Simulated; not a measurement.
# Hg2Se: one candidate structure

Where does Hg2Se go from the start given, anti-anatase type (I4_1/amd, No. 141)?

Program: an electronic-structure code. Level of theory: DFT PBE, scalar-relativistic, plane waves, PAW. These are calculated values, not measurements.

### 1 The structure to begin with

It takes space group I4_1/amd (No. 141, tetragonal). Conventional cell: a = 5.024 Å, b = 5.024 Å, c = 12.628 Å, α = 90.00°, β = 90.00°, γ = 90.00°. Hg (site symmetry 2mm) is surrounded by 3 Se at 2.57 to 2.61 Å. Around Se (site symmetry -4m2) lie 6 Hg at 2.57 to 2.61 Å.

As a file:

```cif
data_structure
_symmetry_space_group_name_H-M 'P 1'
_symmetry_Int_Tables_number 1
_cell_length_a 7.2449
_cell_length_b 7.2449
_cell_length_c 7.2449
_cell_angle_alpha 139.426
_cell_angle_beta 139.426
_cell_angle_gamma 58.726
_cell_volume 159.37
loop_
_atom_site_label
_atom_site_type_symbol
_atom_site_fract_x
_atom_site_fract_y
_atom_site_fract_z
_atom_site_occupancy
Hg1 Hg 0.20660 0.20660 0.00000 1
Hg2 Hg 0.95660 0.45660 0.50000 1
Hg3 Hg 0.54340 0.04340 0.50000 1
Hg4 Hg 0.79340 0.79340 0.00000 1
Se1 Se 0.00000 0.00000 0.00000 1
Se2 Se 0.75000 0.25000 0.50000 1
```

### 2 Probe: one point at the start

Input file input.yaml:

```yaml
crystal:
  lattice:
    - [-2.5119699417, 2.5119699417, 6.3141035735]
    - [2.5119699417, -2.5119699417, 6.3141035735]
    - [2.5119699417, 2.5119699417, -6.3141035735]
  atoms:
    - { symbol: Hg, position: [0.2066, 0.2066, 0.0] }
    - { symbol: Hg, position: [0.9566, 0.4566, 0.5] }
    - { symbol: Hg, position: [0.5434, 0.0434, 0.5] }
    - { symbol: Hg, position: [0.7934, 0.7934, 0.0] }
    - { symbol: Se, position: [0.0, 0.0, 0.0] }
    - { symbol: Se, position: [0.75, 0.25, 0.5] }
basis:
  ecutwfc: 420
kpoints:
  mp_grid: { grid: [6, 6, 6] }
hamiltonian:
  xc: pbe
scf:
  occupations: { method: gaussian, width: 0.1 }
  lower_state_search: "off"
output:
  forces: true
  stress: true
  eigenvalues: true
```

Run with:

```bash
dft run input.yaml --threads 1 --pin off --max-ram 2560MiB --backend cpu --events-out ev --progress --plain --runs-dir out
```

Log, cut to the lines that bear on the results:

```text
Warning: RAYON_NUM_THREADS=1 ignored (pool sized by the plan → 1); use --threads N
[...]
Pseudopotentials: kind: paw
Pseudopotential: Hg, paw, valence charge 20, recommended cutoff 420 eV (normal), Hg.paw
Pseudopotential: Se, paw, valence charge 16, recommended cutoff 420 eV (normal), Se.paw
Functional definition: PBE
[...]
Crystal: 6 atoms, lattice volume = 159.368 Å³
Basis set: ecut = 420 eV, 3081 PW (Γ), FFT grids on a1+a3, a2+a3, a3, exchange–correlation on 72×72×100 points (8 copies of the dense FFT grid, shifted against one another)
Bands: 68, of which v1, the nominal top of the filled ones, is band 56 counted from 1 (55 counted from 0)
Symmetry: 16 space group operations
[...]
SCF converged after 7 iterations
Free energy (F): -66188.684152 eV
[...]
E sigma→0 (E₀):  -66188.678801 eV
Entropy (-TS):   -0.010703 eV (-1.784 meV/atom)
Fermi energy:    11.733761 eV
[...]
--- Forces (eV/Å), atoms counted from 1 ---
  atom   1  Hg     0.00000000     0.00000000     1.42908190
  atom   2  Hg     0.00000000     0.00000000     1.42908190
  atom   3  Hg     0.00000000    -0.00000000    -1.42908190
  atom   4  Hg     0.00000000     0.00000000    -1.42908190
  atom   5  Se     0.00000000     0.00000000     0.00000000
  atom   6  Se     0.00000000     0.00000000     0.00000000
[...]
--- Stress (GPa, compression-positive) ---
       16.866164       0.000000      -0.000000
        0.000000      16.866164       0.000000
        0.000000      -0.000000      20.612488
  P = ⅓ Tr σ = 18.1149 GPa (181.149 kbar)
--- Band table (eV; the first three rows and the last of 30) ---
[...]
```

Run time: 15 s. Hardware: 1 thread of Arm Neoverse V2, shared host; peak memory 0.53 GiB.

Read-out: pressure 18.1 GPa, largest force 1.43 eV/Å, gap on this mesh none (metal). Stress or forces are large, so a loose relaxation on a coarse mesh comes first.

(Part 1 of 4 ends here.)
